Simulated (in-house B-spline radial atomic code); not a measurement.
# Fm³⁺: excited configurations

Wanted: excitation energies of Fm³⁺ as differences of total energies (ΔSCF).

Method: scalar-relativistic (spin-free one-electron X2C) B3LYP, spin-polarised, spherical density, exact exchange averaged over the configuration, Fermi nucleus, basis-set limit. Code: in-house B-spline radial atomic code version 1.

**1. Starting point**

| Property | Result |
| --- | --- |
| element | fermium (Z = 100) |
| charge | +3 |
| electrons | 97 |
| configuration | [Rn] 5f11 |
| Hamiltonian | scalar-relativistic (X2C) |
| nucleus | Fermi, rms radius 5.885 fm |

The outer shells:

[Rn] 5f11
```
[Rn] core
5f [↑↓][↑↓][↑↓][↑↓][↑ ][↑ ][↑ ]
```

Where spins are not typed, each open shell is filled with up spins first.

The run's settings:

```ini
Z = 100
electrons = 97.0
configuration = [Rn] 5f11
hamiltonian = x2c
method = b3lyp
spin_polarised = True
nucleus = fermi
rms_radius = 5.885171946257791
mass_number = 257
atomic_mass = 257.095105419
speed_of_light = 137.035999084
exact_exchange = averaged over the configuration
```

This reference run was done before. Its total energy is -34741.674477 hartree, and its levels are (the highest eight at most):

```csv
orbital,occupation,energy (eV),<r> (bohr)
5d up,5,-172.45,0.7441
5d down,5,-169.73,0.7432
6s up,1,-92.221,1.243
6s down,1,-90.462,1.249
6p up,3,-55.599,1.537
6p down,3,-54.377,1.551
5f up,7,-37.407,1.055
5f down,4,-35.408,1.068
```

**2. Run with [Xe] 4f14 5d10 5f11 6s2 6p5 6d1**

Settings: those of step 1 with these lines changed.

```diff
@@ -2,3 +2,3 @@
 electrons = 97.0
-configuration = [Rn] 5f11
+configuration = [Xe] 4f14 5d10 5f11 6s2 6p5 6d1
 hamiltonian = x2c
```

The run is started by

```console
$ python run_scf.py task.json out
```

One command runs all members of the session, one after another, from task.json.

The program writes no log. Results of the run, from its result record (rounded, main fields):

```text
status: converged
iterations: 10
energy [hartree]: {"total": -34740.6117901, "kinetic": 44779.9337873, "nuclear": -91696.2068278, "coulomb": 12745.1166576, "exact_exchange": -111.606933263, "xc": -457.848474052}
orbitals [hartree, bohr; first row names the columns]:
  - ["name", "occ", "eps", "<r>"]
  - ["1s up", 1.0, -5221.1679, 0.011006]
  - ["1s down", 1.0, -5221.1656, 0.011006]
  - ["2s up", 1.0, -1010.7272, 0.049187]
  - ["2s down", 1.0, -1010.7244, 0.049187]
  - ["2p up", 3.0, -821.84372, 0.047114]
  - ["2p down", 3.0, -821.84002, 0.047114]
  - ["3s up", 1.0, -263.4586, 0.12933]
  - ["3s down", 1.0, -263.43749, 0.12933]
  - ["3p up", 3.0, -211.68947, 0.13488]
  - ["3p down", 3.0, -211.66616, 0.13487]
  - ["3d up", 5.0, -168.57284, 0.12455]
  - ["3d down", 5.0, -168.55166, 0.12454]
  - ["4s up", 1.0, -71.506437, 0.2792]
  - ["4s down", 1.0, -71.49082, 0.27921]
  - ["4p up", 3.0, -54.500122, 0.3027]
  - ["4p down", 3.0, -54.486082, 0.3027]
  - ["4d up", 5.0, -38.225556, 0.31478]
  - ["4d down", 5.0, -38.21036, 0.31474]
  - ["5s up", 1.0, -17.515562, 0.56857]
  - ["5s down", 1.0, -17.446791, 0.56794]
  - ["5p up", 3.0, -12.012223, 0.64086]
  - ["5p down", 3.0, -11.926238, 0.64008]
  - ["4f up", 7.0, -22.326673, 0.30485]
  - ["4f down", 7.0, -22.30177, 0.30487]
  - ["5d up", 5.0, -6.4502562, 0.74415]
  - ["5d down", 5.0, -6.3419238, 0.74246]
  - ["5f up", 7.0, -1.4849263, 1.048]
  - ["5f down", 4.0, -1.3901555, 1.0511]
  - ["6s up", 1.0, -3.5017849, 1.2402]
  - ["6s down", 1.0, -3.381649, 1.2411]
  - ["6p up", 3.0, -2.1473101, 1.5248]
  - ["6p down", 2.0, -2.0483649, 1.5363]
  - ["6d up", 1.0, -0.97853816, 2.2376]
sum_r [bohr^k]: {"-1": 976.2854, "1": 48.82531, "2": 50.39081}
energy_minus_base [hartree]: 1.06268676
```

It took 0.78 s on 1 thread, shared host.

energy_minus_base is the energy less that of the reference run.

**3. [Rn] 5f10 7f1**

Settings: those of step 2 with these lines changed.

```diff
@@ -2,3 +2,3 @@
 electrons = 97.0
-configuration = [Xe] 4f14 5d10 5f11 6s2 6p5 6d1
+configuration = [Rn] 5f10 7f1
 hamiltonian = x2c
```

Results of the run:

```text
status: converged
iterations: 11
energy [hartree]: {"total": -34740.5020979, "kinetic": 44780.9810184, "nuclear": -91660.1075977, "coulomb": 12707.6997336, "exact_exchange": -111.614857995, "xc": -457.460394226}
orbitals [hartree, bohr; first row names the columns]:
  - ["name", "occ", "eps", "<r>"]
  - ["1s up", 1.0, -5221.5343, 0.011006]
  - ["1s down", 1.0, -5221.5344, 0.011006]
  - ["2s up", 1.0, -1011.118, 0.049188]
  - ["2s down", 1.0, -1011.117, 0.049188]
  - ["2p up", 3.0, -822.2331, 0.047115]
  - ["2p down", 3.0, -822.23209, 0.047114]
  - ["3s up", 1.0, -263.87061, 0.12933]
  - ["3s down", 1.0, -263.84345, 0.12933]
  - ["3p up", 3.0, -212.10162, 0.13488]
  - ["3p down", 3.0, -212.07189, 0.13487]
  - ["3d up", 5.0, -168.98434, 0.12455]
  - ["3d down", 5.0, -168.95733, 0.12454]
  - ["4s up", 1.0, -71.913829, 0.27919]
  - ["4s down", 1.0, -71.896883, 0.27921]
  - ["4p up", 3.0, -54.906439, 0.30269]
  - ["4p down", 3.0, -54.891917, 0.30269]
  - ["4d up", 5.0, -38.631831, 0.31478]
  - ["4d down", 5.0, -38.615217, 0.31473]
  - ["5s up", 1.0, -17.924451, 0.56844]
  - ["5s down", 1.0, -17.840022, 0.56748]
  - ["5p up", 3.0, -12.418275, 0.64036]
  - ["5p down", 3.0, -12.309355, 0.63915]
  - ["4f up", 7.0, -22.736576, 0.30482]
  - ["4f down", 7.0, -22.705455, 0.30485]
  - ["5d up", 5.0, -6.8470779, 0.74206]
  - ["5d down", 5.0, -6.7085862, 0.74091]
  - ["6s up", 1.0, -3.8226522, 1.2265]
  - ["6s down", 1.0, -3.7347058, 1.2342]
  - ["6p up", 3.0, -2.4257703, 1.4946]
  - ["6p down", 3.0, -2.3637706, 1.51]
  - ["5f up", 7.0, -1.8418366, 1.0185]
  - ["5f down", 3.0, -1.7389154, 1.0311]
  - ["7f up", 1.0, -0.30575782, 7.5634]
sum_r [bohr^k]: {"-1": 975.9247, "1": 54.15625, "2": 108.9919}
energy_minus_base [hartree]: 1.17237899
```

It took 0.84 s on 1 thread, shared host.

**4. Configuration [Xe] 4f14 5d9 5f12 6s2 6p6**

Settings: those of step 3 with these lines changed.

```diff
@@ -2,3 +2,3 @@
 electrons = 97.0
-configuration = [Rn] 5f10 7f1
+configuration = [Xe] 4f14 5d9 5f12 6s2 6p6
 hamiltonian = x2c
```

Results of the run:

```text
status: converged
iterations: 11
energy [hartree]: {"total": -34736.7515851, "kinetic": 44776.3388321, "nuclear": -91688.0330087, "coulomb": 12744.2240117, "exact_exchange": -111.523736067, "xc": -457.757684069}
orbitals [hartree, bohr; first row names the columns]:
  - ["name", "occ", "eps", "<r>"]
  - ["1s up", 1.0, -5221.2549, 0.011006]
  - ["1s down", 1.0, -5221.2547, 0.011006]
  - ["2s up", 1.0, -1010.8205, 0.049187]
  - ["2s down", 1.0, -1010.8082, 0.049186]
  - ["2p up", 3.0, -821.93728, 0.047113]
  - ["2p down", 3.0, -821.92546, 0.047113]
  - ["3s up", 1.0, -263.49983, 0.12933]
  - ["3s down", 1.0, -263.48054, 0.12932]
  - ["3p up", 3.0, -211.72979, 0.13487]
  - ["3p down", 3.0, -211.70864, 0.13487]
  - ["3d up", 5.0, -168.62015, 0.12454]
  - ["3d down", 5.0, -168.59621, 0.12454]
  - ["4s up", 1.0, -71.537961, 0.27918]
  - ["4s down", 1.0, -71.517151, 0.2792]
  - ["4p up", 3.0, -54.530195, 0.30267]
  - ["4p down", 3.0, -54.511568, 0.30267]
  - ["4d up", 5.0, -38.255468, 0.31473]
  - ["4d down", 5.0, -38.23254, 0.31476]
  - ["5s up", 1.0, -17.517867, 0.56797]
  - ["5s down", 1.0, -17.424578, 0.56722]
  - ["5p up", 3.0, -12.001591, 0.63965]
  - ["5p down", 3.0, -11.885161, 0.63901]
  - ["4f up", 7.0, -22.352697, 0.30478]
  - ["4f down", 7.0, -22.325108, 0.30475]
  - ["5d up", 5.0, -6.4204103, 0.74129]
  - ["5d down", 4.0, -6.3069582, 0.7414]
  - ["5f up", 7.0, -1.4199529, 1.0384]
  - ["5f down", 5.0, -1.335597, 1.0568]
  - ["6s up", 1.0, -3.4072989, 1.2382]
  - ["6s down", 1.0, -3.3507454, 1.2452]
  - ["6p up", 3.0, -2.0500031, 1.5313]
  - ["6p down", 3.0, -2.0147475, 1.5439]
sum_r [bohr^k]: {"-1": 976.2042, "1": 48.40981, "2": 48.13161}
energy_minus_base [hartree]: 4.92289185
```

Wall time 0.81 s (1 thread, shared host).

**5. Run with [Xe] 4f14 5d10 5f11 6s2 6p5 7d1**

Settings: those of step 4 with these lines changed.

```diff
@@ -2,3 +2,3 @@
 electrons = 97.0
-configuration = [Xe] 4f14 5d9 5f12 6s2 6p6
+configuration = [Xe] 4f14 5d10 5f11 6s2 6p5 7d1
 hamiltonian = x2c
```

Results of the run:

```text
status: converged
iterations: 11
energy [hartree]: {"total": -34740.0500188, "kinetic": 44779.4494694, "nuclear": -91676.025759, "coulomb": 12725.7642413, "exact_exchange": -111.581609881, "xc": -457.656360649}
orbitals [hartree, bohr; first row names the columns]:
  - ["name", "occ", "eps", "<r>"]
  - ["1s up", 1.0, -5221.3706, 0.011006]
  - ["1s down", 1.0, -5221.3682, 0.011006]
  - ["2s up", 1.0, -1010.9302, 0.049187]
  - ["2s down", 1.0, -1010.9281, 0.049187]
  - ["2p up", 3.0, -822.04678, 0.047114]
  - ["2p down", 3.0, -822.04369, 0.047114]
  - ["3s up", 1.0, -263.65931, 0.12933]
  - ["3s down", 1.0, -263.63813, 0.12933]
  - ["3p up", 3.0, -211.89014, 0.13488]
  - ["3p down", 3.0, -211.86676, 0.13487]
  - ["3d up", 5.0, -168.77363, 0.12455]
  - ["3d down", 5.0, -168.75271, 0.12454]
  - ["4s up", 1.0, -71.706561, 0.2792]
  - ["4s down", 1.0, -71.691326, 0.27921]
  - ["4p up", 3.0, -54.70026, 0.3027]
  - ["4p down", 3.0, -54.686585, 0.3027]
  - ["4d up", 5.0, -38.425522, 0.31478]
  - ["4d down", 5.0, -38.410898, 0.31474]
  - ["5s up", 1.0, -17.71502, 0.56859]
  - ["5s down", 1.0, -17.647187, 0.56794]
  - ["5p up", 3.0, -12.212081, 0.64092]
  - ["5p down", 3.0, -12.126765, 0.64011]
  - ["4f up", 7.0, -22.526676, 0.30485]
  - ["4f down", 7.0, -22.502027, 0.30487]
  - ["5d up", 5.0, -6.6509386, 0.74423]
  - ["5d down", 5.0, -6.5430797, 0.74258]
  - ["5f up", 7.0, -1.6823077, 1.039]
  - ["5f down", 4.0, -1.5911284, 1.0458]
  - ["6s up", 1.0, -3.6980941, 1.2357]
  - ["6s down", 1.0, -3.5850548, 1.2391]
  - ["6p up", 3.0, -2.3275537, 1.5075]
  - ["6p down", 2.0, -2.2445566, 1.5242]
  - ["7d up", 1.0, -0.50468082, 4.8986]
sum_r [bohr^k]: {"-1": 976.0837, "1": 51.32077, "2": 70.70169}
energy_minus_base [hartree]: 1.62445809
```

Wall time 0.91 s (1 thread, shared host).

**6. Run with [Xe] 4f13 5d10 5f11 6s2 6p6 6d1**

Settings: those of step 5 with these lines changed.

```diff
@@ -2,3 +2,3 @@
 electrons = 97.0
-configuration = [Xe] 4f14 5d10 5f11 6s2 6p5 7d1
+configuration = [Xe] 4f13 5d10 5f11 6s2 6p6 6d1
 hamiltonian = x2c
```

Results of the run:

```text
status: converged
iterations: 10
energy [hartree]: {"total": -34720.1499077, "kinetic": 44763.9380745, "nuclear": -91587.2919971, "coulomb": 12670.6546343, "exact_exchange": -110.978912904, "xc": -456.471706488}
orbitals [hartree, bohr; first row names the columns]:
  - ["name", "occ", "eps", "<r>"]
  - ["1s up", 1.0, -5222.2833, 0.011006]
  - ["1s down", 1.0, -5222.2834, 0.011006]
  - ["2s up", 1.0, -1011.9355, 0.04919]
  - ["2s down", 1.0, -1011.9311, 0.049189]
  - ["2p up", 3.0, -823.04699, 0.047117]
  - ["2p down", 3.0, -823.04256, 0.047117]
  - ["3s up", 1.0, -264.78677, 0.12933]
  - ["3s down", 1.0, -264.70805, 0.12931]
  - ["3p up", 3.0, -213.01541, 0.13487]
  - ["3p down", 3.0, -212.92724, 0.13484]
  - ["3d up", 5.0, -169.89515, 0.12455]
  - ["3d down", 5.0, -169.81434, 0.12451]
  - ["4s up", 1.0, -72.585787, 0.27855]
  - ["4s down", 1.0, -72.482296, 0.2786]
  - ["4p up", 3.0, -55.510982, 0.30169]
  - ["4p down", 3.0, -55.413322, 0.30176]
  - ["4d up", 5.0, -39.204631, 0.31319]
  - ["4d down", 5.0, -39.098367, 0.31329]
  - ["5s up", 1.0, -17.959034, 0.56413]
  - ["5s down", 1.0, -17.867543, 0.56377]
  - ["5p up", 3.0, -12.371478, 0.63447]
  - ["5p down", 3.0, -12.268644, 0.63405]
  - ["4f up", 7.0, -23.363471, 0.30215]
  - ["4f down", 6.0, -23.254369, 0.30229]
  - ["5d up", 5.0, -6.7260342, 0.73259]
  - ["5d down", 5.0, -6.6060678, 0.7324]
  - ["5f up", 7.0, -1.6353299, 0.99823]
  - ["5f down", 4.0, -1.5442703, 1.0067]
  - ["6s up", 1.0, -3.5721678, 1.2236]
  - ["6s down", 1.0, -3.4934078, 1.2276]
  - ["6p up", 3.0, -2.1814192, 1.5032]
  - ["6p down", 3.0, -2.1146898, 1.5121]
  - ["6d up", 1.0, -0.98550441, 2.211]
sum_r [bohr^k]: {"-1": 975.2015, "1": 49.12586, "2": 50.5859}
energy_minus_base [hartree]: 21.5245692
```

It took 0.77 s on 1 thread, shared host.

**7. Run with [Xe] 4f13 5d10 5f12 6s2 6p6**

Settings: those of step 6 with these lines changed.

```diff
@@ -2,3 +2,3 @@
 electrons = 97.0
-configuration = [Xe] 4f13 5d10 5f11 6s2 6p6 6d1
+configuration = [Xe] 4f13 5d10 5f12 6s2 6p6
 hamiltonian = x2c
```

Results of the run:

```text
status: converged
iterations: 11
energy [hartree]: {"total": -34720.6112429, "kinetic": 44763.7758619, "nuclear": -91609.2444855, "coulomb": 12692.7297055, "exact_exchange": -111.106395105, "xc": -456.765929702}
orbitals [hartree, bohr; first row names the columns]:
  - ["name", "occ", "eps", "<r>"]
  - ["1s up", 1.0, -5222.0603, 0.011006]
  - ["1s down", 1.0, -5222.0603, 0.011006]
  - ["2s up", 1.0, -1011.7001, 0.049189]
  - ["2s down", 1.0, -1011.6969, 0.049189]
  - ["2p up", 3.0, -822.81219, 0.047117]
  - ["2p down", 3.0, -822.80897, 0.047116]
  - ["3s up", 1.0, -264.53231, 0.12933]
  - ["3s down", 1.0, -264.46152, 0.12931]
  - ["3p up", 3.0, -212.76061, 0.13487]
  - ["3p down", 3.0, -212.68112, 0.13484]
  - ["3d up", 5.0, -169.64133, 0.12455]
  - ["3d down", 5.0, -169.56884, 0.12451]
  - ["4s up", 1.0, -72.33453, 0.27855]
  - ["4s down", 1.0, -72.236472, 0.2786]
  - ["4p up", 3.0, -55.260752, 0.3017]
  - ["4p down", 3.0, -55.167842, 0.30177]
  - ["4d up", 5.0, -38.95418, 0.3132]
  - ["4d down", 5.0, -38.853556, 0.31331]
  - ["5s up", 1.0, -17.704115, 0.56429]
  - ["5s down", 1.0, -17.638184, 0.56416]
  - ["5p up", 3.0, -12.119864, 0.63503]
  - ["5p down", 3.0, -12.048668, 0.63486]
  - ["4f up", 7.0, -23.110023, 0.30217]
  - ["4f down", 6.0, -23.01028, 0.30218]
  - ["5d up", 5.0, -6.4839096, 0.73465]
  - ["5d down", 5.0, -6.4028959, 0.73475]
  - ["5f up", 7.0, -1.4307321, 1.024]
  - ["5f down", 5.0, -1.372852, 1.035]
  - ["6s up", 1.0, -3.4020334, 1.2355]
  - ["6s down", 1.0, -3.3561806, 1.2405]
  - ["6p up", 3.0, -2.0454776, 1.5293]
  - ["6p down", 3.0, -2.0148103, 1.5394]
sum_r [bohr^k]: {"-1": 975.4203, "1": 48.45452, "2": 47.84302}
energy_minus_base [hartree]: 21.063234
```

Run time: 0.78 s. Hardware: 1 thread, shared host.

**8. The excitation energies**

| net move | configuration | 2|M_S|+1 | energy above the reference (eV) | largest <r> (bohr) |
| --- | --- | --- | --- | --- |
| 6p → 6d | [Xe] 4f14 5d10 5f11 6s2 6p5 6d1 | 6 | 28.917 | 2.24 |
| 5f → 7f | [Rn] 5f10 7f1 | 6 | 31.902 | 7.56 |
| 6p → 7d | [Xe] 4f14 5d10 5f11 6s2 6p5 7d1 | 6 | 44.204 | 4.90 |
| 5d → 5f | [Xe] 4f14 5d9 5f12 6s2 6p6 | 4 | 133.96 | 1.54 |
| 4f → 5f | [Xe] 4f13 5d10 5f12 6s2 6p6 | 4 | 573.16 | 1.54 |
| 4f → 6d | [Xe] 4f13 5d10 5f11 6s2 6p6 6d1 | 6 | 585.71 | 2.21 |

What this shows: The lowest of them is 6p → 6d at 28.917 eV and the highest 4f → 6d at 585.71 eV. 3 of them lie more than 60 % above minus the reference's highest level (35.408 eV), in the range where a state can decay by emitting an electron. Two partly filled shells share a symmetry and can mix in the average, which may lower the energy, for: 4f → 5f; 4f → 6d. The reference has 2|M_S|+1 = 4; 4 of the configurations differ from it in spin. These are spherical averages at the typed spins, not spectroscopic levels.
